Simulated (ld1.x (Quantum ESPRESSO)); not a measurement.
**Md: generating and testing a TM potential**

Aim: build the potential from the settings below, then test how well it stands in for the atom: other configurations, scattering, ghost states and the plane-wave cutoff that it needs.

The numbers are computed with ld1.x (Quantum ESPRESSO) 7.5 (PW91, scalar-relativistic, spin-unpolarised reference atom).

## 1. Starting point

The settings as typed:

| Property | Result |
| --- | --- |
| element | mendelevium (Md, Z = 101) |
| type | norm-conserving Troullier–Martins (Kleinman–Bylander form) |
| frozen core | [Xe] 4f14 5d10 6s2 |
| valence charge | 21 |
| reference configuration | 5f13 6p6 6d0 7s1.5 7p0.5 |
| partial waves | 7s (bound): rc 2.50 bohr; 6p (bound): rc 2.10 bohr; 6d (bound, empty): rc 0.70 bohr; 5f (bound): rc 1.45 bohr |
| occupied shells without a wave | 7p |
| local potential | all-electron potential smoothed inside 1.85 bohr (lloc = -2) |
| core correction | a·sin(br)/r model core inside 0.55 bohr |

The nodes and maxima of the atom's own shells, from an earlier all-electron run, set the scale for the radii.

All-electron outer shells of the reference configuration (PW91, scalar-relativistic, ld1.x):

```csv
shell,level (eV),outermost node (bohr),outermost maximum (bohr)
5d,-142.60,0.37,0.67
6s,-63.15,0.65,1.12
6p,-26.38,0.75,1.38
5f,-6.48,0.36,0.81
7s,-4.79,1.47,3.11
7p,-1.27,1.96,4.88
6d,-1.08,0.89,2.36
```

## 2. The generation run

The input, Md.in:

```
 &input
   title='Md', zed=101., rel=1, dft='PW91', iswitch=3,
   config='[Rn] 5f13 6d0 7s1.5 7p0.5',
   nld=4, rlderiv=2.70, eminld=-4.0, emaxld=5.0, deld=0.02
 /
 &inputp
   pseudotype=2, tm=.true., lloc=-2, rcloc=1.85,
   nlcc=.true., rcore=0.55,
   file_pseudopw='Md.UPF', file_wfcaegen='ae.wfc', file_wfcncgen='nc.wfc', file_beta='beta', file_chi='chi'
 /
4
7S  1  0   1.50   0.00  2.50  2.50  0.0
6P  2  1   6.00   0.00  2.10  2.10  0.0
6D  3  2   0.00   0.00  0.70  0.70  0.0
5F  4  3  13.00   0.00  1.45  1.45  0.0
 &test
   configts(1)='5f13 6p6 6d0 7s1.5 7p0.5'
 /
```

Launch:

```
$ ld1.x < Md.in > Md.out
```

What the program wrote to Md.out (without the banner and most projector matrices):

```text
     Program LD1 v.7.5
     --------------------------- All-electron run ----------------------------

     Md
     scalar relativistic calculation

     atomic number is101.00
     dft =PW91   lsd =0 sic =0 latt =0  beta=0.20 tr2=1.0E-14
     Exchange-correlation= PW91
                           (   1   4   2   2   0   0   0)
     mesh =1299 r(mesh) = 100.47204 a.u. xmin = -7.00 dx = 0.01250
     1 Ry =  13.60569312 eV, c = 137.03599908

     n l     nl                  e(Ry)          e(Ha)          e(eV)
     1 0     1S 1( 2.00)    -10782.4996     -5391.2498   -146703.3811
     2 0     2S 1( 2.00)     -2092.0235     -1046.0117    -28463.4297
     2 1     2P 1( 6.00)     -1668.2627      -834.1314    -22697.8709
     3 0     3S 1( 2.00)      -543.2672      -271.6336     -7391.5263
     3 1     3P 1( 6.00)      -428.2724      -214.1362     -5826.9423
     4 0     4S 1( 2.00)      -145.5391       -72.7695     -1980.1603
     4 1     4P 1( 6.00)      -108.1968       -54.0984     -1472.0920
     3 2     3D 1(10.00)      -343.7594      -171.8797     -4677.0848
     5 0     5S 1( 2.00)       -33.5513       -16.7756      -456.4886
     5 1     5P 1( 6.00)       -21.5565       -10.7783      -293.2912
     4 2     4D 1(10.00)       -75.9924       -37.9962     -1033.9288
     6 0     6S 1( 2.00)        -4.6413        -2.3207       -63.1483
     5 2     5D 1(10.00)       -10.4806        -5.2403      -142.5963
     4 3     4F 1(14.00)       -43.6315       -21.8157      -593.6365
     6 1     6P 1( 6.00)        -1.9387        -0.9694       -26.3779
     5 3     5F 1(13.00)        -0.4765        -0.2383        -6.4834
     6 2     6D 1( 0.00)        -0.0795        -0.0397        -1.0813
     7 0     7S 1( 1.50)        -0.3517        -0.1758        -4.7846
     7 1     7P 1( 0.50)        -0.0935        -0.0468        -1.2727

     final scf error:  4.9E-15 reached in  42 iterations

     Etot =  -71313.073955 Ry,  -35656.536978 Ha, -970263.799894 eV

     Ekin =   88193.468829 Ry,   44096.734414 Ha, 1199933.272337 eV
     Encl = -184546.775993 Ry,  -92273.387997 Ha,-2510886.801004 eV
     Eh   =   26168.348640 Ry,   13084.174320 Ha,  356038.521125 eV
     Exc  =   -1128.115430 Ry,    -564.057715 Ha,  -15348.792352 eV

     normalization and overlap integrals

     s(1S/1S) =  1.000000  <r> =   0.0118  <r2> =    0.0002  r(max) =   0.0067
     s(2S/2S) =  1.000000  <r> =   0.0494  <r2> =    0.0029  r(max) =   0.0412
     s(2P/2P) =  1.000000  <r> =   0.0475  <r2> =    0.0028  r(max) =   0.0368
     s(3S/3S) =  1.000000  <r> =   0.1278  <r2> =    0.0188  r(max) =   0.1176
     s(3P/3P) =  1.000000  <r> =   0.1346  <r2> =    0.0211  r(max) =   0.1237
     s(4S/4S) =  1.000000  <r> =   0.2743  <r2> =    0.0849  r(max) =   0.2618
     s(4P/4P) =  1.000000  <r> =   0.3003  <r2> =    0.1023  r(max) =   0.2858
     s(3D/3D) =  1.000000  <r> =   0.1231  <r2> =    0.0177  r(max) =   0.1013
     s(5S/5S) =  1.000000  <r> =   0.5551  <r2> =    0.3444  r(max) =   0.5339
     s(5P/5P) =  1.000000  <r> =   0.6320  <r2> =    0.4483  r(max) =   0.5974
     s(4D/4D) =  1.000000  <r> =   0.3102  <r2> =    0.1106  r(max) =   0.2893
     s(6S/6S) =  1.000000  <r> =   1.2266  <r2> =    1.6837  r(max) =   1.1161
     s(5D/5D) =  1.000000  <r> =   0.7293  <r2> =    0.6041  r(max) =   0.6686
     s(4F/4F) =  1.000000  <r> =   0.2995  <r2> =    0.1041  r(max) =   0.2460
     s(6P/6P) =  1.000000  <r> =   1.5857  <r2> =    2.8474  r(max) =   1.3804
     s(5F/5F) =  1.000000  <r> =   1.0882  <r2> =    1.4861  r(max) =   0.8064
     s(6D/6D) =  1.000000  <r> =   3.9391  <r2> =   20.3119  r(max) =   2.3629
     s(7S/7S) =  1.000000  <r> =   3.7175  <r2> =   15.7620  r(max) =   3.1108
     s(7P/7P) =  1.000000  <r> =   6.2159  <r2> =   45.1603  r(max) =   4.8787

     ------------------------ End of All-electron run ------------------------

     --------------------- Generating NC pseudopotential ---------------------

      Generating local potential from pseudized AE potential:
      Matching radius rcloc =   1.8500
      Enforcing V''(0)=0 (lloc=-2)

      Local pseudo, rcloc= 1.840 Estimated cut-off energy=     9.58 Ry

      Computing core charge for nlcc:

       r > 0.55 : true rho core
       r < 0.55 : rho core = a sin(br)/r    a=  98.58  b=   3.92

      Integrated core pseudo-charge :  29.38

      Wfc   7S  rcut= 2.484  Using Troullier-Martins method

      Wfc   6P  rcut= 2.085  Using Troullier-Martins method

      Wfc   6D  rcut= 0.694  Using Troullier-Martins method

      Wfc   5F  rcut= 1.433  Using Troullier-Martins method

     ------------------- End of pseudopotential generation -------------------

     [... the all-electron block is printed once more ...]


     Computing logarithmic derivative in   2.69433

       Warning: n=3, l=2 expected 0 nodes, found 1
       Setting wfc to zero for this iteration
       (This warning will only be printed once per wavefunction)

     Computing logarithmic derivative in   2.69433
     Computing the partial wave expansion
     R is outside the sphere for l=    0 j= 0.00
     R is outside the sphere for l=    1 j= 0.00
     R is outside the sphere for l=    2 j= 0.00
     R is outside the sphere for l=    3 j= 0.00

     ---------------------- Testing the pseudopotential ----------------------

     Md
     scalar relativistic calculation

     atomic number is101.00   valence charge is 21.00
     dft =PW91   lsd =0 sic =0 latt =0  beta=0.20 tr2=1.0E-14
     mesh =1299 r(mesh) = 100.47204 xmin = -7.00 dx = 0.01250

     n l     nl             e AE (Ry)        e PS (Ry)    De AE-PS (Ry)
     4 3     5F   1(13.00)       -0.47652       -0.47652       -0.00000
     2 1     6P   1( 6.00)       -1.93874       -1.93874        0.00000
     3 2     6D   1( 0.00)       -0.07947       -0.07947        0.00000
     1 0     7S   1( 1.50)       -0.35166       -0.35166       -0.00000
     3 1     7P   1( 0.50)       -0.09355       -0.09227       -0.00128

     eps = 1.4E-15  iter = 17

     Etot =  -71313.073955 Ry,  -35656.536978 Ha, -970263.799894 eV
     Etotps =  -391.210553 Ry,    -195.605276 Ha,   -5322.690724 eV

     Ekin =     257.638055 Ry,     128.819027 Ha,    3505.344310 eV
     Encl =    -627.676721 Ry,    -313.838361 Ha,   -8539.976846 eV
     Ehrt =     283.915270 Ry,     141.957635 Ha,    3862.864040 eV
     Ecxc =    -137.453143 Ry,     -68.726572 Ha,   -1870.145286 eV
     (Ecc =     -93.828914 Ry,     -46.914457 Ha,   -1276.607404 eV)
     Epseu=    -167.634013 Ry,     -83.817007 Ha,   -2280.776942 eV

     ---------------------- End of pseudopotential test ----------------------
```

It took 2.9 s on 1 thread, shared host. This counts the later configuration tests of the new file too.

Partial waves on a coarse radial grid (AE all-electron, PS pseudo):

```csv
r (bohr),5f AE,5f PS,6d AE,6d PS
0.125,-0.3822,0.0055,-0.0253,-0.0066
0.250,-0.4752,0.0750,0.1241,-0.0448
0.375,0.0589,0.2884,-0.0281,-0.1152
0.500,0.5950,0.6170,-0.1698,-0.1820
0.625,0.9124,0.9186,-0.1899,-0.1900
0.750,1.0317,1.0731,-0.1217,-0.1217
0.875,1.0282,1.0741,-0.0164,-0.0164
1.000,0.9627,0.9887,0.0934,0.0934
1.125,0.8719,0.8798,0.1924,0.1924
1.250,0.7755,0.7763,0.2753,0.2753
1.375,0.6830,0.6830,0.3416,0.3416
1.500,0.5985,0.5985,0.3931,0.3931
1.625,0.5233,0.5233,0.4319,0.4319
1.750,0.4574,0.4574,0.4603,0.4603
1.875,0.4001,0.4001,0.4804,0.4804
2.000,0.3503,0.3503,0.4939,0.4939
2.125,0.3073,0.3073,0.5021,0.5021
2.250,0.2700,0.2700,0.5062,0.5062
2.375,0.2378,0.2378,0.5071,0.5071
2.500,0.2098,0.2098,0.5056,0.5056
2.625,0.1855,0.1855,0.5022,0.5022
2.750,0.1644,0.1644,0.4973,0.4973
2.875,0.1460,0.1460,0.4914,0.4914
3.000,0.1298,0.1298,0.4847,0.4847
3.125,0.1158,0.1158,0.4773,0.4773
3.250,0.1034,0.1034,0.4695,0.4695
```

[end of part 1 of 2]
